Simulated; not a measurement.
**K3Ni: one candidate structure**

Where does K3Ni go from the start given, Cu3Pd type (P4/mmm, No. 123)?

Method: DFT PBE, scalar-relativistic, plane waves, PAW.

## 1. The structure to begin with

The structure is tetragonal, space group P4/mmm (No. 123). Conventional cell: a = 4.871 Å, b = 4.871 Å, c = 4.821 Å, α = 90.00°, β = 90.00°, γ = 90.00°. K (site symmetry mmm) has 8 K at 3.43 to 3.44 Å and 4 Ni at 3.43 Å as nearest neighbours. K (site symmetry 4/mmm) is surrounded by 8 K at 3.43 Å and 4 Ni at 3.44 Å. Ni (site symmetry 4/mmm) is surrounded by 12 K at 3.43 to 3.44 Å.

Coordinates:

```cif
data_structure
_symmetry_space_group_name_H-M 'P4/mmm'
_symmetry_Int_Tables_number 123
_cell_length_a 4.8711
_cell_length_b 4.8711
_cell_length_c 4.8211
_cell_angle_alpha 90.000
_cell_angle_beta 90.000
_cell_angle_gamma 90.000
_cell_volume 114.39
loop_
_atom_site_label
_atom_site_type_symbol
_atom_site_symmetry_multiplicity
_atom_site_Wyckoff_symbol
_atom_site_fract_x
_atom_site_fract_y
_atom_site_fract_z
_atom_site_occupancy
K1 K 2 e 0.00000 0.50000 0.50000 1
K2 K 1 c 0.50000 0.50000 0.00000 1
Ni1 Ni 1 a 0.00000 0.00000 0.00000 1
```

This is candidate A: Cu3Pd type (P4/mmm, No. 123).

## 2. A first look at the start (candidate A)

Contents of input.yaml:

```yaml
crystal:
  lattice:
    - [4.8711399603, 0.0, 0.0]
    - [0.0, 4.8711399603, 0.0]
    - [0.0, 0.0, 4.8210714403]
  atoms:
    - { symbol: K, position: [0.0, 0.5, 0.5] }
    - { symbol: K, position: [0.5, 0.0, 0.5] }
    - { symbol: K, position: [0.5, 0.5, 0.0] }
    - { symbol: Ni, position: [0.0, 0.0, 0.0], spin: 2.0 }
basis:
  ecutwfc: 420
kpoints:
  mp_grid: { grid: [4, 4, 4] }
hamiltonian:
  xc: pbe
scf:
  occupations: { method: gaussian, width: 0.1 }
  lower_state_search: "off"
output:
  forces: true
  stress: true
  eigenvalues: true
  populations: true
magnetization:
  spin_polarized: true
```

The run is started by

```
$ dft run input.yaml --threads 1 --pin off --max-ram 2560MiB --backend cpu --events-out ev --progress --plain --runs-dir out
```

Log, shortened:

```text
Warning: RAYON_NUM_THREADS=1 ignored (pool sized by the plan → 1); use --threads N
[...]
Pseudopotentials: kind: paw
Pseudopotential: K, paw, valence charge 9, recommended cutoff 420 eV (normal), K.paw
Pseudopotential: Ni, paw, valence charge 18, recommended cutoff 420 eV (normal), Ni.paw
Functional definition: PBE
[...]
Crystal: 4 atoms, lattice volume = 114.394 Å³
Basis set: ecut = 420 eV, 2229 PW (Γ), exchange–correlation on 72×72×72 points (8 copies of the dense FFT grid, shifted against one another)
Bands: 29, of which v1, the nominal top of the filled ones, is band 23 counted from 1 (22 counted from 0)
Symmetry: 16 space group operations
Space group: P4/mmm (ITA 123), of the structure as read, at distance tolerance 4.9e-5 Å
Magnetic group: BNS 123.339 (UNI 999), of the structure as read, at distance tolerance 4.9e-5 Å
k-points: 18 of 64
[...]
Starting moments: Σ|m| = 2 μB on 1 of 4 sites
[...]
SCF iter   1: F=—  HF=-10449.405754 eV  |F-HF|=—  |Δ(HF+E_count)|=         —  Δρ=5.06e-2 (↑5.06e-2 ↓2.21e-2)  dr2=1.42e0  dr2_m=1.29e0  M=0.867 μB ∫|m|=1.384 μB  β_m=0.30  ethr=3.10e-3  ⟨swp⟩=6.5  Hψ=4498  notcnv=0
[...]
spin=Collinear: Kerker preconditioning applied to the charge; magnetization (m = ρ↑ − ρ↓) channel mixes plain (no charge-response kernel on spin).
[...]
spin-set hold released at iteration 3 (the charge has settled, or the pull on large starting moments outlasts its swing): the magnetisation degrees of freedom join the quasi-Newton model from the next iteration; the mixer history was flushed
[...]
SCF iter  24: F=-10449.957055 eV  HF=-10449.957055 eV  |F-HF|=1.06e-10  |Δ(HF+E_count)|=  4.26e-10  Δρ=3.26e-7 (↑6.29e-8 ↓3.26e-7)  dr2=1.34e-10  dr2_m=2.89e-11  M=0.530 μB ∫|m|=0.552 μB  ethr=2.10e-12  ⟨swp⟩=1.0  Hψ=2506  notcnv=0
[...]
SCF converged after 24 iterations
Magnetization: 0.5304 μB (22.7652 up, 22.2348 down)
Absolute magnetization: 0.5520 μB (∫|ρ↑−ρ↓|, with the PAW one-centre terms)
Spin contamination: 0.0228 ħ² per cell (⟨S²⟩ above its minimum at these occupations)
Per-site moments (μB) at R_I (Å): [(0.06372382767886224, 1.4135384692274722), (0.06372382767886263, 1.4135384692274722), (0.0657504930839351, 1.4135384692274722), (0.07591466276011324, 1.4135384692274722)]
Free energy (F): -10449.957055 eV
[...]
E sigma→0 (E₀):  -10449.953667 eV
Entropy (-TS):   -0.006776 eV (-1.694 meV/atom)
Fermi energy:    6.909376 eV
[...]
--- Forces (eV/Å), atoms counted from 1 ---
  atom   1  K      0.00000000     0.00000000     0.00000000
  atom   2  K     -0.00000000     0.00000000     0.00000000
  atom   3  K      0.00000000    -0.00000000     0.00000000
  atom   4  Ni    -0.00000000     0.00000000     0.00000000
[...]
--- Stress (GPa, compression-positive) ---
        5.108179       0.000000       0.000000
        0.000000       5.108179       0.000000
        0.000000       0.000000       5.328618
  P = ⅓ Tr σ = 5.1817 GPa (51.817 kbar)
--- Band table (eV; the first three rows and the last of 36) ---
[...]
--- Löwdin populations: 4 sites ---
  site symbol       q [e]    m [muB]
     0      K      8.6046     0.0774
     1      K      8.6046     0.0774
     2      K      8.6032     0.0809
     3     Ni     18.5736     0.1564
  spilling = 0.013647 (of n_electrons = 45.000000)
```

It took 15 s on 1 thread of Arm Neoverse V2, shared host; peak memory 0.41 GiB.

By site:

```
atom  moment in the atom's sphere (μB)  Löwdin electrons
  K1                              0.06              8.60
  K2                              0.06              8.60
  K3                              0.07              8.60
 Ni4                              0.08             18.57
```

The Löwdin counts miss 0.61 of the 45 electrons, which the atomic orbitals do not span, so they are no charges.

Read-out: pressure 5.2 GPa, largest force 0.00 eV/Å, gap on this mesh none (metal). With stress or forces this large, a rough relaxation on a coarse mesh goes ahead of the careful one.

## 3. Coarse relaxation (candidate A)

Contents of input.yaml:

```yaml
crystal:
  lattice:
    - [4.8711399603, 0.0, 0.0]
    - [0.0, 4.8711399603, 0.0]
    - [0.0, 0.0, 4.8210714403]
  atoms:
    - { symbol: K, position: [0.0, 0.5, 0.5], spin: 0.13 }
    - { symbol: K, position: [0.5, 0.0, 0.5], spin: 0.13 }
    - { symbol: K, position: [0.5, 0.5, 0.0], spin: 0.13 }
    - { symbol: Ni, position: [0.0, 0.0, 0.0], spin: 0.15 }
basis:
  ecutwfc: 420
kpoints:
  mp_grid: { grid: [4, 4, 4] }
hamiltonian:
  xc: pbe
scf:
  occupations: { method: gaussian, width: 0.1 }
  lower_state_search: "off"
output:
  forces: true
  stress: true
  eigenvalues: true
  populations: true
magnetization:
  spin_polarized: true
relax:
  adjacent_minimum: "off"
  f_tol: 0.04
  max_steps: 70
  cell: { stress_tol: 0.4 }
```

The run is started by

```
$ dft run input.yaml --threads 1 --pin off --max-ram 2560MiB --backend cpu --events-out ev --progress --plain --runs-dir out
```

Log:

```text
Warning: RAYON_NUM_THREADS=1 ignored (pool sized by the plan → 1); use --threads N
Engine: dft, aarch64-unknown-linux-gnu
[... 4 set-up lines as earlier in the session ...]
  parameter kappa = 0.804
  parameter beta = 0.06672455060314922
  exchange = pbe_x(kappa = kappa, mu = beta*pi^2/3)
  correlation = pbe_c(beta = beta)
Crystal: 4 atoms, lattice volume = 114.394 Å³
Basis set: ecut = 420 eV, 2229 PW (Γ), exchange–correlation on 72×72×72 points (8 copies of the dense FFT grid, shifted against one another)
Bands: 28, of which v1, the nominal top of the filled ones, is band 23 counted from 1 (22 counted from 0)
[... 2 set-up lines as earlier in the session ...]
Magnetic group: BNS 123.339 (UNI 999), of the structure as read, at distance tolerance 4.9e-5 Å
k-points: 18 of 64
Non-local potential: K, projectors of the file, l = 0: 3, l = 1: 2, l = 2: 2
Non-local potential: Ni, projectors of the file, l = 0: 3, l = 1: 2, l = 2: 3, l = 3: 1
PAW form: soft (Blöchl's): semilocal exchange-correlation on the pseudo side does not see the compensation charge
PAW one-centre angular grid: K, 110 points (default); XC on 64 Gauss nodes
PAW one-centre angular grid: Ni, 590 points (default); XC on 64 Gauss nodes
Initial density: superposition of atomic densities (chi_scale 0.1, normalization cell, long waves kept (reshape's long-wave potential 0.00 eV rms))
Starting moments: Σ|m| = 0.54 μB on 4 of 4 sites
Initial wavefunctions: pseudopotential atomic-orbital guess
Functional: x = pbe(κ = 0.804, μ = 0.2195149727645171), c = pbe(β = 0.06672455060314922)
SCF iter   1: F=—  HF=-10449.898884 eV  |F-HF|=—  |Δ(HF+E_count)|=         —  Δρ=2.43e-2 (↑1.52e-2 ↓2.43e-2)  dr2=1.50e0  dr2_m=3.88e-2  M=0.121 μB ∫|m|=0.123 μB  β_m=0.30  ethr=3.10e-3  ⟨swp⟩=6.4  Hψ=4344  notcnv=0
preconditioner: auto → Kerker (q_TF=auto, 2.335 Å⁻¹)  [metal: Δε(μ)=0.050 eV  Ē_g=11.388 eV  σ=0.100 eV  W_gap=0.27  n_scr=26 (ndim 8)  ℏωp=19.3 eV  f_vac=0.000  D(μ)=4.08/eV (n_scr^D=26)]
spin=Collinear: Kerker preconditioning applied to the charge; magnetization (m = ρ↑ − ρ↓) channel mixes plain (no charge-response kernel on spin).
SCF iter   2: F=—  HF=-10449.997712 eV  |F-HF|=—  |Δ(HF+E_count)|=   9.88e-2  Δρ=2.73e-2 (↑2.07e-2 ↓2.73e-2)  dr2=2.09e0  dr2_m=2.03e-2  M=0.270 μB ∫|m|=0.272 μB  β_m=0.30  ethr=3.10e-3  ⟨swp⟩=2.0  Hψ=1611  notcnv=0  defer=35
SCF iter   3: F=—  HF=-10449.950027 eV  |F-HF|=—  |Δ(HF+E_count)|=   4.77e-2  Δρ=2.00e-2 (↑1.25e-2 ↓2.00e-2)  dr2=1.11e0  dr2_m=1.97e-2  M=0.143 μB ∫|m|=0.144 μB  β_m=0.30  ethr=3.10e-3  ⟨swp⟩=2.0  Hψ=1311  notcnv=0  defer=35
SCF iter   4: F=—  HF=-10449.927863 eV  |F-HF|=—  |Δ(HF+E_count)|=   2.22e-2  Δρ=8.22e-3 (↑4.06e-3 ↓8.22e-3)  dr2=1.94e-1  dr2_m=8.62e-3  M=0.172 μB ∫|m|=0.173 μB  β_m=0.30  ethr=2.47e-3  ⟨swp⟩=2.0  Hψ=1444  notcnv=0  defer=34
SCF iter   5: F=—  HF=-10449.919340 eV  |F-HF|=—  |Δ(HF+E_count)|=   8.52e-3  Δρ=3.21e-3 (↑1.87e-3 ↓3.21e-3)  dr2=2.42e-2  dr2_m=4.37e-3  M=0.199 μB ∫|m|=0.200 μB  β_m=0.30  ethr=4.30e-4  ⟨swp⟩=1.0  Hψ=974  notcnv=0  defer=34
SCF iter   6: F=—  HF=-10449.931819 eV  |F-HF|=—  |Δ(HF+E_count)|=   1.25e-2  Δρ=8.20e-3 (↑8.20e-3 ↓6.99e-3)  dr2=2.51e-1  dr2_m=1.20e-3  M=0.226 μB ∫|m|=0.231 μB  β_m=0.30  ethr=5.37e-5  ⟨swp⟩=2.0  Hψ=1274  notcnv=0  defer=34
SCF iter   7: F=—  HF=-10449.924740 eV  |F-HF|=—  |Δ(HF+E_count)|=   7.08e-3  Δρ=3.49e-3 (↑3.49e-3 ↓1.46e-3)  dr2=2.42e-2  dr2_m=1.72e-3  M=0.247 μB ∫|m|=0.251 μB  β_m=1.00  ethr=5.37e-5  ⟨swp⟩=1.0  Hψ=1296  notcnv=0  defer=34
SCF iter   8: F=—  HF=-10449.930383 eV  |F-HF|=—  |Δ(HF+E_count)|=   5.64e-3  Δρ=1.20e-3 (↑1.20e-3 ↓1.09e-3)  dr2=3.04e-3  dr2_m=7.59e-4  M=0.351 μB ∫|m|=0.355 μB  β_m=1.00  ethr=5.37e-5  ⟨swp⟩=1.8  Hψ=1035  notcnv=0  defer=34
SCF iter   9: F=—  HF=-10449.941244 eV  |F-HF|=—  |Δ(HF+E_count)|=   1.09e-2  Δρ=1.32e-3 (↑1.31e-3 ↓1.32e-3)  dr2=3.68e-3  dr2_m=8.56e-4  M=0.461 μB ∫|m|=0.467 μB  β_m=1.00  ethr=6.76e-6  ⟨swp⟩=2.1  Hψ=1591  notcnv=0  defer=34
SCF iter  10: F=—  HF=-10449.951944 eV  |F-HF|=—  |Δ(HF+E_count)|=   1.07e-2  Δρ=1.22e-3 (↑8.70e-4 ↓1.22e-3)  dr2=3.02e-3  dr2_m=4.14e-4  M=0.518 μB ∫|m|=0.527 μB  β_m=0.30  ethr=6.76e-6  ⟨swp⟩=2.0  Hψ=1625  notcnv=0  defer=34
SCF iter  11: F=—  HF=-10449.953516 eV  |F-HF|=—  |Δ(HF+E_count)|=   1.57e-3  Δρ=8.58e-4 (↑5.73e-4 ↓8.58e-4)  dr2=8.80e-4  dr2_m=3.18e-4  M=0.523 μB ∫|m|=0.534 μB  β_m=0.30  ethr=6.70e-6  ⟨swp⟩=1.5  Hψ=1018  notcnv=0  defer=34
SCF iter  12: F=—  HF=-10449.954578 eV  |F-HF|=—  |Δ(HF+E_count)|=   1.06e-3  Δρ=4.93e-4 (↑4.93e-4 ↓4.68e-4)  dr2=2.15e-5  dr2_m=2.33e-4  M=0.526 μB ∫|m|=0.538 μB  β_m=0.30  ethr=1.96e-6  ⟨swp⟩=2.0  Hψ=1144  notcnv=0  defer=34
Mixer restart at iter 12: flushing history
spin-set hold released at iteration 12 (site moments contracting): the magnetisation degrees of freedom join the quasi-Newton model from the next iteration; the mixer history was flushed
SCF iter  13: F=—  HF=-10449.955432 eV  |F-HF|=—  |Δ(HF+E_count)|=   8.54e-4  Δρ=5.20e-4 (↑3.67e-4 ↓5.20e-4)  dr2=1.09e-4  dr2_m=1.82e-4  M=0.528 μB ∫|m|=0.542 μB  β_m=0.30  ethr=4.79e-8  ⟨swp⟩=2.2  Hψ=1682  notcnv=0  defer=34
SCF iter  14: F=—  HF=-10449.955978 eV  |F-HF|=—  |Δ(HF+E_count)|=   5.46e-4  Δρ=4.91e-4 (↑4.91e-4 ↓2.89e-4)  dr2=1.39e-4  dr2_m=1.32e-4  M=0.529 μB ∫|m|=0.544 μB  β_m=0.12  ethr=4.79e-8  ⟨swp⟩=2.0  Hψ=1789  notcnv=0  defer=34
SCF iter  15: F=—  HF=-10449.956652 eV  |F-HF|=—  |Δ(HF+E_count)|=   6.74e-4  Δρ=3.25e-4 (↑3.25e-4 ↓2.12e-4)  dr2=3.22e-5  dr2_m=7.38e-5  M=0.530 μB ∫|m|=0.548 μB  β_m=0.57  ethr=4.79e-8  ⟨swp⟩=2.3  Hψ=1627  notcnv=0  defer=34
SCF iter  16: F=—  HF=-10449.957035 eV  |F-HF|=—  |Δ(HF+E_count)|=   3.82e-4  Δρ=1.51e-4 (↑1.51e-4 ↓1.00e-4)  dr2=5.00e-5  dr2_m=4.15e-6  M=0.530 μB ∫|m|=0.551 μB  β_m=0.79  ethr=4.79e-8  ⟨swp⟩=2.4  Hψ=1677  notcnv=0  defer=34
SCF iter  17: F=—  HF=-10449.957055 eV  |F-HF|=—  |Δ(HF+E_count)|=   2.02e-5  Δρ=4.37e-5 (↑4.37e-5 ↓4.11e-5)  dr2=7.64e-6  dr2_m=3.01e-8  M=0.530 μB ∫|m|=0.552 μB  β_m=0.89  ethr=4.79e-8  ⟨swp⟩=2.0  Hψ=1431  notcnv=0  defer=34
SCF iter  18: F=—  HF=-10449.957054 eV  |F-HF|=—  |Δ(HF+E_count)|=   1.34e-6  Δρ=2.13e-5 (↑2.13e-5 ↓1.53e-5)  dr2=8.16e-7  dr2_m=1.05e-7  M=0.530 μB ∫|m|=0.552 μB  β_m=0.85  ethr=1.70e-8  ⟨swp⟩=2.0  Hψ=1339  notcnv=0  defer=34
SCF iter  19: F=—  HF=-10449.957055 eV  |F-HF|=—  |Δ(HF+E_count)|=   9.63e-7  Δρ=8.72e-6 (↑8.72e-6 ↓5.02e-6)  dr2=1.67e-7  dr2_m=5.78e-9  M=0.530 μB ∫|m|=0.552 μB  β_m=0.93  ethr=1.81e-9  ⟨swp⟩=2.0  Hψ=1346  notcnv=0  defer=34
iter 20 did not close the SCF: its close was put off for a magnetic moment that had not settled (scf_convergence_deferred on its scf_iter line)
SCF iter  20: F=-10449.957055 eV  HF=-10449.957055 eV  |F-HF|=2.58e-8  |Δ(HF+E_count)|=   2.04e-8  Δρ=3.90e-6 (↑1.58e-6 ↓3.90e-6)  dr2=2.95e-8  dr2_m=1.52e-9  M=0.530 μB ∫|m|=0.552 μB  β_m=0.96  ethr=2.22e-10  ⟨swp⟩=8.1  Hψ=3819  notcnv=0
iter 21 did not close the SCF: its close was put off for a magnetic moment that had not settled (scf_convergence_deferred on its scf_iter line)
SCF iter  21: F=-10449.957055 eV  HF=-10449.957055 eV  |F-HF|=1.38e-8  |Δ(HF+E_count)|=  7.24e-10  Δρ=2.38e-6 (↑1.46e-6 ↓2.38e-6)  dr2=1.31e-8  dr2_m=2.80e-10  M=0.530 μB ∫|m|=0.552 μB  β_m=0.78  ethr=6.56e-11  ⟨swp⟩=2.0  Hψ=2607  notcnv=0
iter 22 did not close the SCF: its close was put off for a magnetic moment that had not settled (scf_convergence_deferred on its scf_iter line)
SCF iter  22: F=-10449.957055 eV  HF=-10449.957055 eV  |F-HF|=7.13e-10  |Δ(HF+E_count)|=  5.95e-10  Δρ=7.14e-7 (↑7.14e-7 ↓2.09e-7)  dr2=7.75e-10  dr2_m=7.29e-11  M=0.530 μB ∫|m|=0.552 μB  β_m=0.73  ethr=2.91e-11  ⟨swp⟩=1.6  Hψ=2537  notcnv=0
SCF iter  23: F=-10449.957055 eV  HF=-10449.957055 eV  |F-HF|=4.00e-11  |Δ(HF+E_count)|=  5.09e-11  Δρ=2.18e-7 (↑2.18e-7 ↓2.01e-8)  dr2=5.01e-11  dr2_m=1.12e-11  M=0.530 μB ∫|m|=0.552 μB  ethr=1.72e-12  ⟨swp⟩=1.0  Hψ=2247  notcnv=0
SCF 1 converged in 23 iterations: F = -10449.957055 eV  dr2 = 5.01e-11
relax step   1: F+E_penalty+E_count = -10449.95705453 eV  Δ(F+E_penalty+E_count) = +0.000e0 eV  max|allowed force component| = 1.109e-29 eV/Å  Δτ_max = 0.0000 Å  P = +5.182 GPa  Ω = 114.394 Å³  (23 SCF iters, dr2 threshold 1.00e-7 eV, accepted)
[... from here on, the SCF cycles and remarks between the steps are left out ...]
relax step   2: F+E_penalty+E_count = -10450.34394525 eV  Δ(F+E_penalty+E_count) = -3.869e-1 eV  max|allowed force component| = 5.995e-29 eV/Å  Δτ_max = 0.0000 Å  P = +2.718 GPa  Ω = 130.587 Å³  energy of the carried Pulay correction = -8.069e-4 eV  (16 SCF iters, dr2 threshold 4.00e-7 eV, accepted)
relax step   3: F+E_penalty+E_count = -10450.54632502 eV  Δ(F+E_penalty+E_count) = -2.024e-1 eV  max|allowed force component| = 8.332e-30 eV/Å  Δτ_max = 0.0000 Å  P = +0.907 GPa  Ω = 149.084 Å³  energy of the carried Pulay correction = -1.608e-3 eV  (19 SCF iters, dr2 threshold 4.00e-7 eV, accepted)
relax step   4: F+E_penalty+E_count = -10450.57640395 eV  Δ(F+E_penalty+E_count) = -3.008e-2 eV  max|allowed force component| = 3.155e-30 eV/Å  Δτ_max = 0.0000 Å  P = -0.046 GPa  Ω = 160.449 Å³  energy of the carried Pulay correction = -2.048e-3 eV  (13 SCF iters, dr2 threshold 4.00e-7 eV, accepted)
relax step   5: F+E_penalty+E_count = -10450.61349757 eV  Δ(F+E_penalty+E_count) = -3.709e-2 eV  max|allowed force component| = 2.367e-30 eV/Å  Δτ_max = 0.0000 Å  P = +0.478 GPa  Ω = 160.449 Å³  stress off target by 4.95e-1 GPa  SCF on the basis re-selected at this cell (its energy is not comparable with the rows above)  (14 SCF iters)
relax step   6: F+E_penalty+E_count = -10450.62633101 eV  Δ(F+E_penalty+E_count) = -1.283e-2 eV  max|allowed force component| = 5.167e-29 eV/Å  Δτ_max = 0.0000 Å  P = +0.209 GPa  Ω = 166.645 Å³  energy of the carried Pulay correction = -2.926e-4 eV  (14 SCF iters, dr2 threshold 4.00e-7 eV, accepted)
relax step   7: F+E_penalty+E_count = -10450.62650614 eV  Δ(F+E_penalty+E_count) = -1.751e-4 eV  max|allowed force component| = 2.544e-29 eV/Å  Δτ_max = 0.0000 Å  P = +0.203 GPa  Ω = 166.645 Å³  stress off target by 2.16e-1 GPa  SCF on the basis re-selected at this cell (its energy is not comparable with the rows above)  (10 SCF iters)
basis re-selected at this cell: Δ(F+E_penalty+E_count) = -1.751e-4 eV, ΔP = -0.006 GPa vs the last step (what re-selecting the basis moved, of the pressure what is left beyond the Pulay correction that the steps carried, after the strain that the cell walked since its last selection, with what the two solves' SCF thresholds leave and, on support functions, any second-order correction that the steps lacked; it is no measure of the basis error at this ecutwfc). This SCF's stress stands 2.16e-1 GPa from its target on what of the cell is left free (relax.cell.stress_tol is 4.00e-1 GPa) and its largest allowed force component is 2.54e-29 eV/Å (relax.f_tol is 4.00e-2 eV/Å): within both
SCF converged after 10 iterations
Magnetization: 0.7405 μB (22.8702 up, 22.1298 down)
Absolute magnetization: 1.0900 μB (∫|ρ↑−ρ↓|, with the PAW one-centre terms)
Spin contamination: 0.1091 ħ² per cell (⟨S²⟩ above its minimum at these occupations)
Per-site moments (μB) at R_I (Å): [(0.01805372505215697, 1.604171053260682), (0.01805372505215756, 1.604171053260682), (0.018497820512479803, 1.604171053260682), (0.6409358623667729, 1.604171053260682)]
Free energy (F): -10450.626506 eV
Harris-Foulkes:  -10450.626506 eV  (|F-HF|=1.18e-9)
Internal energy: -10450.592188 eV  (E = F + TS)
E sigma→0 (E₀):  -10450.609347 eV
Entropy (-TS):   -0.034318 eV (-8.579 meV/atom)
Fermi energy:    4.010451 eV
--- Per-component energies (eV) ---
  E_band       = -871.855784
  E_kinetic    = 1042.779099
  E_local      = -7615.227808  (includes V_loc(G=0)·N_el)
  E_nonlocal   = 688.260683
  E_hartree    = 3120.981812
  E_xc         = -484.140313
  E_vxc        = -595.625474  (∫ρ·V_xc dr)
  E_paw        = -3987.234740  (= ΣΔE_a)
  E_vpaw       = -634.011014  (= ΣTr[D̂ρ^β])
  E_aug_tail   = 0.000534  (compensation charges beyond the density's cutoff)
  E_ewald      = -3216.011456
  E_smearing   = -0.034318  (= −TS)
  E_closure    = 0.000000  (closes the sum)
  Σ components = -10450.626506   (vs F -10450.626506, Δ=0.00e0)
--- Forces (eV/Å), atoms counted from 1 ---
  atom   1  K      0.00000000     0.00000000     0.00000000
  atom   2  K      0.00000000     0.00000000     0.00000000
  atom   3  K     -0.00000000    -0.00000000     0.00000000
  atom   4  Ni    -0.00000000    -0.00000000     0.00000000
  max |Σ_I F_I| component: 2.45e-29 eV/Å
--- Stress (GPa, compression-positive) ---
        0.195737       0.000000       0.000000
        0.000000       0.195737       0.000000
        0.000000       0.000000       0.216145
  P = ⅓ Tr σ = 0.2025 GPa (2.025 kbar)
--- Band table (eV; the first three rows and the last of 36) ---
  k-point 0 ↑: bands = ["-98.1022", "-58.5364", "-58.5315", "-58.5315", "-27.8046", "-27.7607", "-27.7555", "-11.4475", "-11.4438", "-11.4438", "-11.2175", "-11.2175", "-11.2137", "-11.1659", "-11.1657", "-11.1657", "0.9536", "3.0265", "3.0319", "3.3497", "3.3497", "3.3501", "3.8242", "6.2967", "6.2967", "6.3293", "6.3871", "6.4027"]
[... 3 lines left out ...]
--- Relaxed structure (5 steps of the walk, 5 accepted, 2 SCFs on fresh bases) ---
  F+E_penalty+E_count = -10450.62650614 eV   max|allowed force component| = 2.544e-29 eV/Å   (the final SCF, on the basis selected at the relaxed cell)
  cell:  # Å, volume = 166.6447 Å³
    - [5.509482324656823, 6.95726693762153e-33, 0.0]
    - [6.95726693762153e-33, 5.509482324656823, 0.0]
    - [0.0, 0.0, 5.489969263666327]
  atoms:
    - { symbol: K, position: [-1.118992135144336e-35, 0.49999999999999994, 0.49999999999999994] }
    - { symbol: K, position: [0.49999999999999994, -1.4358428303028821e-37, 0.49999999999999994] }
    - { symbol: K, position: [0.49999999999999994, 0.49999999999999994, 0.0] }
    - { symbol: Ni, position: [2.841520895260825e-35, -1.5806337039455118e-37, 0.0] }
--- Löwdin populations: 4 sites ---
  site symbol       q [e]    m [muB]
     0      K      8.7240    -0.0048
     1      K      8.7240    -0.0048
     2      K      8.7241    -0.0041
     3     Ni     18.4123     0.7326
  spilling = 0.009238 (of n_electrons = 45.000000)
```

Wall time 85 s (1 thread of Arm Neoverse V2, shared host); peak memory 0.48 GiB.

Step by step:

```csv
step,E - E(step 1) (eV/cell),largest force component (eV/Å),pressure (GPa),volume (Å³)
1,0.0000,0.0000,5.18,114.39
2,-0.3869,0.0000,2.72,130.59
3,-0.5893,0.0000,0.91,149.08
4,-0.6193,0.0000,-0.05,160.45
5,-0.6564,0.0000,0.48,160.45
6,-0.6693,0.0000,0.21,166.64
7,-0.6695,0.0000,0.20,166.64
```

Step 1 is the start. Steps 5, 7 each repeat the geometry before them on a plane-wave basis chosen anew, so the energy can jump there without any move.

|  | before | after | change |
| --- | --- | --- | --- |
| a (Å) | 4.871 | 5.509 | +13.1 % |
| b (Å) | 4.871 | 5.509 | +13.1 % |
| c (Å) | 4.821 | 5.490 | +13.9 % |
| volume (Å³/atom) | 28.60 | 41.66 | +45.7 % |
| shortest distance (Å) | 3.427 | 3.889 | +13.5 % |
| space group (0.01 Å) | P4/mmm | P4/mmm | same |

Forces and stress were held to the start's 16 operations: a distortion of lower symmetry was not tested.

Site by site:

```csv
atom,moment in the atom's sphere (μB),Löwdin electrons
K1,0.02,8.72
K2,0.02,8.72
K3,0.02,8.72
Ni4,0.64,18.41
```

The Löwdin counts miss 0.42 of the 45 electrons, which the atomic orbitals do not span, so they are no charges.

(Continued in part 2 of 2.)
